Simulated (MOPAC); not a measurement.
**C7H11N (SMILES C=N/C(C)=C\C=C/C): levels of theory compared**

We compute a comparison of 4 runs (MNDO, PM6-ORG, PM7, RM1) of C7H11N. 

The calculation is run with MOPAC 23.2.5.

8 further runs of the same task are left out: 2 that didn't finish, 6 set aside as unsound or not needed.

### 1 The system as given

C7H11N: 19 atoms, total charge 0, spin state singlet. As SMILES, `C=N/C(C)=C\C=C/C`. Geometry: a rough force-field guess. This is one conformer, not always the lowest.

Some bond lengths: C1–N2 1.291 Å, N2–C3 1.376 Å, C3–C4 1.507 Å, C3–C5 1.348 Å, C5–C6 1.448 Å, C6–C7 1.342 Å, C7–C8 1.495 Å, C1–H9 1.105 Å, C1–H10 1.102 Å, C4–H11 1.095 Å, C4–H12 1.095 Å, C4–H13 1.095 Å, C5–H14 1.086 Å, C6–H15 1.090 Å, C7–H16 1.090 Å, C8–H17 1.092 Å. Some angles: C1–N2–C3 114.4°, N2–C3–C4 115.8°, N2–C3–C5 123.2°, C4–C3–C5 120.9°, C3–C5–C6 124.9°, C5–C6–C7 126.8°, C6–C7–C8 128.7°, N2–C1–H9 123.9°, N2–C1–H10 119.5°, C3–C4–H11 110.4°.

### 2 Energy and gradient at MNDO (run 1)

Input file c7h11n.mop:

```
MNDO 1SCF BONDS DISP GRADIENTS AUX(PRECISION=6) THREADS=1
C7H11N

C -2.389400 1 1.463900 1 0.735000 1
N -1.934900 1 0.321100 1 1.128500 1
C -1.305400 1 -0.408300 1 0.146200 1
C -2.191500 1 -1.315800 1 -0.668300 1
C 0.027600 1 -0.381200 1 -0.052800 1
C 0.964200 1 0.409400 1 0.718500 1
C 2.287400 1 0.511400 1 0.516700 1
C 3.123500 1 -0.132900 1 -0.541500 1
H -2.289200 1 1.844800 1 -0.297100 1
H -2.909300 1 2.116900 1 1.453800 1
H -2.916100 1 -0.727700 1 -1.241100 1
H -1.621900 1 -1.925600 1 -1.377300 1
H -2.741500 1 -1.996900 1 -0.010300 1
H 0.441600 1 -1.007500 1 -0.837000 1
H 0.539000 1 0.961800 1 1.556800 1
H 2.844300 1 1.144900 1 1.206500 1
H 2.549400 1 -0.736200 1 -1.247700 1
H 3.649200 1 0.638300 1 -1.113400 1
H 3.873000 1 -0.780300 1 -0.075500 1
```

Started as:

```
$ mopac c7h11n.mop
```

c7h11n.out:

```text
MOPAC v23.2.5
MNDO CALCULATION RESULTS
[...]
           Empirical Formula: C7 H11 N  =    19 atoms
      MOLECULAR POINT GROUP   :   C1
[...]
     SCF FIELD WAS ACHIEVED
[...]
                              SUM =         42.62198 KCAL/MOL = FINAL HEAT OF FORMATION
          TOTAL ENERGY            =      -1256.81772 EV
          ELECTRONIC ENERGY       =      -5635.89043 EV
          CORE-CORE REPULSION     =       4379.07271 EV
          COSMO AREA              =        170.78 SQUARE ANGSTROMS
          COSMO VOLUME            =        163.74 CUBIC ANGSTROMS
          GRADIENT NORM           =        105.17200          =       24.12811 PER ATOM
          IONIZATION POTENTIAL    =          8.728125 EV
          HOMO LUMO ENERGIES (EV) =         -8.728  0.113
          NO. OF FILLED LEVELS    =         22
          MOLECULAR WEIGHT        =        109.1706         POINT GROUP:  C1
[...]
 DIPOLE           X         Y         Z       TOTAL
 POINT-CHG.    -0.531     0.738    -0.725     1.163
 HYBRID         0.088     0.373    -0.716     0.812
 SUM           -0.443     1.111    -1.441     1.873
[...]
 * JOB ENDED NORMALLY *
[...]
```

Wall time 0.04 s (1 thread of Arm Neoverse N1, shared host).

### 3 Energy and forces at PM6-ORG (run 2)

Input file input.mop:

```
DISP GRADIENTS BONDS 1SCF PM6-ORG THREADS=1 AUX(PRECISION=6)
job C7H11N
C=N/C(C)=C\C=C/C
C -2.389400 1 1.463900 1 0.735000 1
N -1.934900 1 0.321100 1 1.128500 1
C -1.305400 1 -0.408300 1 0.146200 1
C -2.191500 1 -1.315800 1 -0.668300 1
C 0.027600 1 -0.381200 1 -0.052800 1
C 0.964200 1 0.409400 1 0.718500 1
C 2.287400 1 0.511400 1 0.516700 1
C 3.123500 1 -0.132900 1 -0.541500 1
H -2.289200 1 1.844800 1 -0.297100 1
H -2.909300 1 2.116900 1 1.453800 1
H -2.916100 1 -0.727700 1 -1.241100 1
H -1.621900 1 -1.925600 1 -1.377300 1
H -2.741500 1 -1.996900 1 -0.010300 1
H 0.441600 1 -1.007500 1 -0.837000 1
H 0.539000 1 0.961800 1 1.556800 1
H 2.844300 1 1.144900 1 1.206500 1
H 2.549400 1 -0.736200 1 -1.247700 1
H 3.649200 1 0.638300 1 -1.113400 1
H 3.873000 1 -0.780300 1 -0.075500 1
```

Started as:

```
$ mopac input.mop
```

input.out:

```text
MOPAC v23.2.5
PM6-ORG CALCULATION RESULTS
[...]
           Empirical Formula: C7 H11 N  =    19 atoms
      MOLECULAR POINT GROUP   :   C1
[...]
     SCF FIELD WAS ACHIEVED
[...]
                              SUM =         37.51455 KCAL/MOL = FINAL HEAT OF FORMATION
          TOTAL ENERGY            =      -1176.76504 EV
          ELECTRONIC ENERGY       =      -5616.85649 EV
          CORE-CORE REPULSION     =       4440.09145 EV
          COSMO AREA              =        170.78 SQUARE ANGSTROMS
          COSMO VOLUME            =        163.74 CUBIC ANGSTROMS
          GRADIENT NORM           =         68.94194          =       15.81637 PER ATOM
          IONIZATION POTENTIAL    =          8.519614 EV
          HOMO LUMO ENERGIES (EV) =         -8.520  0.610
          NO. OF FILLED LEVELS    =         22
          MOLECULAR WEIGHT        =        109.1706         POINT GROUP:  C1
[...]
 DIPOLE           X         Y         Z       TOTAL
 POINT-CHG.    -0.194     0.617    -1.164     1.331
 HYBRID         0.035     0.105    -0.599     0.609
 SUM           -0.159     0.722    -1.763     1.912
[...]
 * JOB ENDED NORMALLY *
[...]
```

Run time: 0.06 s. Hardware: 1 thread of Arm Neoverse N1, shared host.

### 4 Energy and forces at PM7 (run 3)

Input file job.mop:

```
PM7 1SCF DISP GRADIENTS BONDS AUX(PRECISION=9) THREADS=1
C7H11N, PM7

C -2.389400 1 1.463900 1 0.735000 1
N -1.934900 1 0.321100 1 1.128500 1
C -1.305400 1 -0.408300 1 0.146200 1
C -2.191500 1 -1.315800 1 -0.668300 1
C 0.027600 1 -0.381200 1 -0.052800 1
C 0.964200 1 0.409400 1 0.718500 1
C 2.287400 1 0.511400 1 0.516700 1
C 3.123500 1 -0.132900 1 -0.541500 1
H -2.289200 1 1.844800 1 -0.297100 1
H -2.909300 1 2.116900 1 1.453800 1
H -2.916100 1 -0.727700 1 -1.241100 1
H -1.621900 1 -1.925600 1 -1.377300 1
H -2.741500 1 -1.996900 1 -0.010300 1
H 0.441600 1 -1.007500 1 -0.837000 1
H 0.539000 1 0.961800 1 1.556800 1
H 2.844300 1 1.144900 1 1.206500 1
H 2.549400 1 -0.736200 1 -1.247700 1
H 3.649200 1 0.638300 1 -1.113400 1
H 3.873000 1 -0.780300 1 -0.075500 1
```

Started as:

```
$ mopac job.mop
```

job.out:

```text
MOPAC v23.2.5
PM7 CALCULATION RESULTS
[...]
           Empirical Formula: C7 H11 N  =    19 atoms
      MOLECULAR POINT GROUP   :   C1
[...]
     SCF FIELD WAS ACHIEVED
[...]
                              SUM =         36.61363 KCAL/MOL = FINAL HEAT OF FORMATION
          TOTAL ENERGY            =      -1193.24505 EV
          ELECTRONIC ENERGY       =      -5596.95134 EV
          CORE-CORE REPULSION     =       4403.70628 EV
          COSMO AREA              =        170.78 SQUARE ANGSTROMS
          COSMO VOLUME            =        163.74 CUBIC ANGSTROMS
          GRADIENT NORM           =         81.70740          =       18.74496 PER ATOM
          IONIZATION POTENTIAL    =          8.568349 EV
          HOMO LUMO ENERGIES (EV) =         -8.568  0.241
          NO. OF FILLED LEVELS    =         22
          MOLECULAR WEIGHT        =        109.1706         POINT GROUP:  C1
[...]
 DIPOLE           X         Y         Z       TOTAL
 POINT-CHG.    -0.487     0.886    -1.624     1.913
 HYBRID         0.005     0.062    -0.555     0.558
 SUM           -0.482     0.948    -2.179     2.424
[...]
 * JOB ENDED NORMALLY *
[...]
```

Run time: 0.04 s. Hardware: 1 thread of Arm Neoverse N1, shared host.

### 5 Energy and gradient at RM1 (run 4)

Input file job.mop:

```
RM1 GRADIENTS 1SCF DISP BONDS AUX(PRECISION=6) T=10M THREADS=1
RM1 gradient

C     -2.389400 1     1.463900 1     0.735000 1
N     -1.934900 1     0.321100 1     1.128500 1
C     -1.305400 1    -0.408300 1     0.146200 1
C     -2.191500 1    -1.315800 1    -0.668300 1
C      0.027600 1    -0.381200 1    -0.052800 1
C      0.964200 1     0.409400 1     0.718500 1
C      2.287400 1     0.511400 1     0.516700 1
C      3.123500 1    -0.132900 1    -0.541500 1
H     -2.289200 1     1.844800 1    -0.297100 1
H     -2.909300 1     2.116900 1     1.453800 1
H     -2.916100 1    -0.727700 1    -1.241100 1
H     -1.621900 1    -1.925600 1    -1.377300 1
H     -2.741500 1    -1.996900 1    -0.010300 1
H      0.441600 1    -1.007500 1    -0.837000 1
H      0.539000 1     0.961800 1     1.556800 1
H      2.844300 1     1.144900 1     1.206500 1
H      2.549400 1    -0.736200 1    -1.247700 1
H      3.649200 1     0.638300 1    -1.113400 1
H      3.873000 1    -0.780300 1    -0.075500 1
```

Started as:

```
$ mopac job.mop
```

job.out:

```text
MOPAC v23.2.5
RM1 CALCULATION RESULTS
[...]
           Empirical Formula: C7 H11 N  =    19 atoms
      MOLECULAR POINT GROUP   :   C1
[...]
     SCF FIELD WAS ACHIEVED
[...]
                              SUM =         41.57146 KCAL/MOL = FINAL HEAT OF FORMATION
          TOTAL ENERGY            =      -1241.55030 EV
          ELECTRONIC ENERGY       =      -5662.48814 EV
          CORE-CORE REPULSION     =       4420.93784 EV
          COSMO AREA              =        170.78 SQUARE ANGSTROMS
          COSMO VOLUME            =        163.74 CUBIC ANGSTROMS
          GRADIENT NORM           =        106.09148          =       24.33905 PER ATOM
          IONIZATION POTENTIAL    =          8.389409 EV
          HOMO LUMO ENERGIES (EV) =         -8.389  0.531
          NO. OF FILLED LEVELS    =         22
          MOLECULAR WEIGHT        =        109.1706         POINT GROUP:  C1
[...]
 DIPOLE           X         Y         Z       TOTAL
 POINT-CHG.    -0.478     0.757    -1.051     1.381
 HYBRID         0.057     0.234    -0.638     0.682
 SUM           -0.421     0.992    -1.689     2.003
[...]
 * JOB ENDED NORMALLY *
[...]
```

It took 0.04 s on 1 thread of Arm Neoverse N1, shared host.

### 6 Overview of the runs

| run | level | heat of formation (kcal/mol) | dipole moment (D) | HOMO energy (eV) | LUMO energy (eV) | wall time |
| --- | --- | --- | --- | --- | --- | --- |
| 1 | MNDO | 42.62 | 1.87 | -8.73 | 0.11 | 0.04 s |
| 2 | PM6-ORG | 37.51 | 1.91 | -8.52 | 0.61 | 0.06 s |
| 3 | PM7 | 36.61 | 2.42 | -8.57 | 0.24 | 0.04 s |
| 4 | RM1 | 41.57 | 2.00 | -8.39 | 0.53 | 0.04 s |

### 7 Outcome

| quantity | value |
| --- | --- |
| run 4: total energy | -45.62613 Eh |
| run 4: dipole moment | 2.00 D |
| run 4: HOMO energy | -8.39 eV |
| run 4: LUMO energy | 0.53 eV |
| run 4: HOMO–LUMO gap | 8.92 eV |
| run 4: heat of formation at this unrelaxed shape | 41.6 kcal/mol |
| run 4: largest force on an atom | 3.176 eV/Å |

**Reading.** The dipole moment (its size) runs from 1.87 D (MNDO) to 2.42 D (PM7). The HOMO–LUMO gap runs from 8.81 eV (PM7) to 9.13 eV (PM6-ORG). Force-field and semi-empirical energies have zeros of their own, so their totals don't compare. All runs together took 0.18 s, the longest 0.06 s.
